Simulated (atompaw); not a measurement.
**Pseudopotential generation for magnesium: PAW (atompaw), PBEsol**

Aim: build the potential from the settings below, then test how well it stands in for the atom: scattering, ghost states and the plane-wave cutoff that it needs.

Method: atompaw 4.2.0.5, PBEsol, scalar-relativistic.

## (1) The design

The settings as typed:

```json
{"element": "magnesium (Mg, Z = 12)", "type": "PAW", "frozen core": "[He]", "valence charge": "10", "reference configuration": "2s2 2p6 3s2 3p0", "partial waves": "2s (bound): rc 1.00 bohr; 3s (bound): rc 1.25 bohr; 2p (bound): rc 0.65 bohr; 3p (bound, empty): rc 1.25 bohr", "local potential": "vpsmatchnc scheme with l = 2 at 0 Ry, radius 1.00 bohr", "core correction": "smooth core density matched at 0.80 bohr", "augmentation charge": "besselshape compensation charge, radius 1.05 bohr; PAW radius 1.25 bohr; waves and projectors: modrrkj vanderbiltortho"}
```

The nodes and maxima of the atom's own shells, from an earlier all-electron run, set the scale for the radii.

All-electron outer shells of the reference configuration (PBEsol, scalar-relativistic, ld1.x):

| shell | level (eV) | outermost node (bohr) | outermost maximum (bohr) |
| --- | --- | --- | --- |
| 1s | -1256.64 | – | 0.09 |
| 2s | -79.59 | 0.18 | 0.55 |
| 2p | -46.55 | – | 0.48 |
| 3s | -4.68 | 0.90 | 2.56 |
| 3p | -1.30 | 0.96 | 3.50 |

## (2) Generating the potential

Mg.input

```
Mg 12
GGA-PBESOL scalarrelativistic loggrid 1500 logderivrange -8 5 326
3 3 0 0 0 0
3 1 0
0 0 0
c
v
v
v
v
1
1.25 1.05 1.00 0.80
n
n
modrrkj vanderbiltortho besselshape
2 0 vpsmatchnc
1.00
1.25
0.65
1.25
PWSCFOUT
UPFDX 0.0125d0 UPFXMIN -7.d0 UPFZMESH 12.d0
END
```

Launch:

```
atompaw < Mg.input > Mg.log
```

Output in the file Mg (summary file):

```text
 Completed calculations for Mg (AE)

 Exchange-correlation type: GGA, Perdew-Burke-Ernzerhof modified (PBEsol)

 Radial integration grid is logarithmic 
 r0 =   6.5145318E-04 h =   7.8174382E-03   n =      1500 rmax =   8.0000000E+01

 Scalar relativistic calculation

 AEatom converged in  30 iterations
   nz     =  12.00
   delta  =       2.445662254145E-15

 All Electron Orbital energies:         
  n  l      occupancy      energy
  1  0      2.0000000E+00 -9.2361483E+01
  2  0      2.0000000E+00 -5.8500054E+00
  3  0      2.0000000E+00 -3.4392983E-01
  2  1      6.0000000E+00 -3.4214403E+00
  3  1      0.0000000E+00 -9.5941070E-02

 Total energy
   Total                    :     -399.68075703286763

 ---
 Completed calculations for Mg (SC)

 Exchange-correlation type: GGA, Perdew-Burke-Ernzerhof modified (PBEsol)

 Radial integration grid is logarithmic 
 r0 =   6.5145318E-04 h =   7.8174382E-03   n =      1500 rmax =   8.0000000E+01

 Scalar relativistic calculation

 SCatom converged in   3 iterations
   nz     =  12.00
   delta  =       1.690832999088E-17

 Valence Electron Orbital energies:         
  n  l      occupancy      energy
   2  0      2.0000000E+00 -5.8500054E+00
   3  0      2.0000000E+00 -3.4392984E-01
   2  1      6.0000000E+00 -3.4214403E+00
   3  1      0.0000000E+00 -9.5941070E-02

 Total energy
   Total                    :     -399.68075703513944
   Valence                  :     -140.39617802953748

 PAW parameters: 
       lmax =            1
         rc =    1.2493662016661298     
        irc =          968
   rc_shape =    1.0518545975872939     
    rc_vloc =    1.0036270802476761     
    rc_core =   0.79991454784058957     
   Vloc: VPS match (norm-conservation) with l= 2;e=   0.0000E+00
   Projector type: modified RKKJ projectors + Vanderbilt ortho.
   Bessel compensation charge shape zeroed at   1.0519E+00

 Number of basis functions     4
 No.   n  nodes  l      Energy         Cp coeff         Occ
  1    2    1    0   -0.5850005E+01 -0.1267307E+01  0.2000000E+01
  2    3    2    0   -0.3439298E+00 -0.3892046E+02  0.2000000E+01
  3    2    0    1   -0.3421440E+01 -0.2182639E+01  0.6000000E+01
  4    3    1    1   -0.9594107E-01 -0.3277775E+03  0.0000000E+00

 Eigenvalues of overlap operator (in the basis of projectors):
    1        5.05331147E-01
    2        9.79536094E-01
    3        6.24653944E+02
    4        1.56846225E+07

 Orbital leakage outside PAW augmentation regions
   orb  is_core?  %out_of_sphere
   1 0    T           0.00
   2 0    F           5.73
   3 0    F          97.01
   2 1    F           7.97
   3 1    F          98.71

 Summary of PAW energies
   Total valence energy     :   -140.39618835434959
   Smooth energy            :     55.69794656512976
   One center               :   -196.09413491947936
   Smooth kinetic           :     73.48216544998552
   Vloc energy              :    -26.36223527636037
   Smooth exch-corr         :    -14.60897520878536
   One-center xc            :    -17.14990284169398
```

Run time: 3.9 s. Hardware: 1 thread of Intel Xeon Platinum 8259CL at 2.50GHz, shared host.

Partial waves on a coarse radial grid (AE all-electron, PS pseudo):

```tsv
r (bohr)	3p AE	3p PS	2p AE	2p PS
0.048	-0.0146	-0.0011	0.0927	0.0287
0.096	-0.0443	-0.0045	0.2829	0.1114
0.144	-0.0767	-0.0098	0.4921	0.2387
0.192	-0.1058	-0.0169	0.6838	0.3965
0.240	-0.1290	-0.0251	0.8431	0.5678
0.288	-0.1458	-0.0341	0.9663	0.7352
0.337	-0.1563	-0.0434	1.0560	0.8860
0.385	-0.1607	-0.0521	1.1124	1.0025
0.433	-0.1601	-0.0598	1.1423	1.0821
0.481	-0.1552	-0.0659	1.1508	1.1243
0.529	-0.1469	-0.0700	1.1422	1.1339
0.577	-0.1357	-0.0718	1.1204	1.1191
0.625	-0.1223	-0.0709	1.0888	1.0888
0.673	-0.1072	-0.0673	1.0502	1.0502
0.721	-0.0907	-0.0610	1.0066	1.0066
0.769	-0.0733	-0.0521	0.9598	0.9598
0.817	-0.0551	-0.0408	0.9112	0.9112
0.865	-0.0365	-0.0274	0.8619	0.8619
0.913	-0.0176	-0.0122	0.8126	0.8126
0.962	0.0018	0.0047	0.7630	0.7630
1.010	0.0208	0.0222	0.7157	0.7157
1.058	0.0397	0.0403	0.6699	0.6699
1.106	0.0584	0.0586	0.6258	0.6258
1.154	0.0768	0.0769	0.5837	0.5837
1.202	0.0950	0.0950	0.5436	0.5436
1.250	0.1127	0.1127	0.5057	0.5057
```

## (3) Logarithmic derivatives

Taken from the files of the generation run. The phase is arctan(r·u′/u) with u = r·R, unwrapped, with energies in Ry. A pole is an energy at which the radial function vanishes at the test radius. The pseudo phase is shifted by a multiple of π to meet the all-electron one at the reference energy. Levels narrower than the energy grid can be missing from the poles. The last column is the largest difference on the grid between −1 and +1 Ry.

| channel | radius (bohr) | reference (Ry) | poles AE | poles PS | window around the reference with phases within 0.05 rad (Ry) | largest difference near zero (rad) |
| --- | --- | --- | --- | --- | --- | --- |
| s | 1.25 | -0.34 | -4.71 | -4.71 | below 5.0 | 0.000 |
| p | 1.25 | -0.10 | -2.34 | -2.34 | the whole range | 0.000 |

Phases (rad) along the scan:

```tsv
E (Ry)	s AE	s PS	p AE	p PS
-8.00	1.013	1.011	1.226	1.225
-7.52	0.870	0.868	1.205	1.204
-7.04	0.564	0.562	1.179	1.178
-6.56	-0.158	-0.160	1.145	1.144
-6.08	-0.964	-0.964	1.098	1.097
-5.60	-1.326	-1.326	1.028	1.027
-5.12	-1.490	-1.490	0.913	0.912
-4.64	-1.582	-1.582	0.684	0.683
-4.16	-1.642	-1.643	0.137	0.136
-3.68	-1.687	-1.687	-0.760	-0.761
-3.20	-1.722	-1.722	-1.262	-1.262
-2.72	-1.752	-1.752	-1.476	-1.476
-2.24	-1.778	-1.778	-1.590	-1.590
-1.76	-1.804	-1.804	-1.662	-1.663
-1.28	-1.828	-1.828	-1.715	-1.715
-0.80	-1.853	-1.853	-1.758	-1.758
-0.32	-1.879	-1.879	-1.796	-1.796
0.16	-1.907	-1.907	-1.830	-1.830
0.64	-1.937	-1.937	-1.865	-1.865
1.12	-1.971	-1.971	-1.900	-1.900
1.60	-2.010	-2.010	-1.938	-1.939
2.08	-2.054	-2.056	-1.980	-1.981
2.56	-2.107	-2.111	-2.029	-2.031
3.04	-2.172	-2.178	-2.086	-2.089
3.52	-2.251	-2.261	-2.155	-2.161
4.00	-2.351	-2.369	-2.241	-2.252
4.48	-2.479	-2.508	-2.352	-2.370
4.96	-2.642	-2.691	-2.496	-2.527
```

## (4) Cutoff and ghost test in a Bessel basis

A separate test, outside the generator: the pseudo-atom's Hamiltonian at the reference potential is diagonalised in spherical Bessel functions j_l(qr) that vanish at 20 bohr, with q² up to the cutoff.

All-electron valence levels (Ry): 2s -5.8500, 3s -0.3439, 2p -3.4214, 3p -0.0959. The lowest levels of each channel (Ry) by cutoff; the last column sums, over occupied levels, occupation times the distance from the level at 400 Ry. A positive value at high cutoff is not a bound level.

```tsv
cutoff (Ry)	s #1	s #2	p #1	p #2	d #1	f #1	Σ f·Δε (mRy)
8	-3.8492	-0.2493	-0.0741	0.0509	0.0548	0.1084	24274.0
15	-5.1506	-0.3185	-0.0919	0.0465	0.0548	0.1084	21426.1
25	-5.7494	-0.3421	-0.0967	0.0454	0.0548	0.1084	20152.7
40	-5.8475	-0.3439	-0.0977	0.0453	0.0548	0.1084	19947.2
55	-5.8493	-0.3439	-2.2180	-0.0959	0.0548	0.1084	7221.4
90	-5.8499	-0.3439	-3.3005	-0.0959	0.0548	0.1084	725.2
120	-5.8500	-0.3439	-3.4068	-0.0959	0.0548	0.1084	87.5
160	-5.8500	-0.3439	-3.4198	-0.0959	0.0548	0.1084	9.1
180	-5.8500	-0.3439	-3.4199	-0.0959	0.0548	0.1084	8.5
260	-5.8500	-0.3439	-3.4210	-0.0959	0.0548	0.1084	1.8
300	-5.8500	-0.3439	-3.4213	-0.0959	0.0548	0.1084	0.4
400	-5.8500	-0.3439	-3.4213	-0.0959	0.0548	0.1084	0.0
```

The sum stays within 10 mRy from 160 Ry and within 1 mRy from 300 Ry. The sum leaves out empty levels, which can need more. Ghost test: no level below the all-electron spectrum of its channel (s, p, d, f tested).

## (5) Summary of results

```
                                                quantity                             value
               cutoffs for 10 and 1 mRy, occupied levels                 160 Ry and 300 Ry
                                            bound ghosts                        none found
largest phase difference near zero energy, channels read                         0.000 rad
         lowest eigenvalue of the overlap (Bessel basis)                         0.353 (p)
        share of valence orbitals outside the PAW sphere  2s 6 %, 3s 97 %, 2p 8 %, 3p 99 %
                                                UPF file                           written
```

It counts as very hard, with 160 Ry needed at the looser tolerance. The slowest occupied level is 2p: taken alone it needs 230 Ry to come within 1 mRy, against 50 Ry for 2s. It is free of bound ghosts as far as tested. Near zero energy the phases of the channels with partial waves agree within 0.001 rad. All of this concerns the isolated atom, not yet a solid.
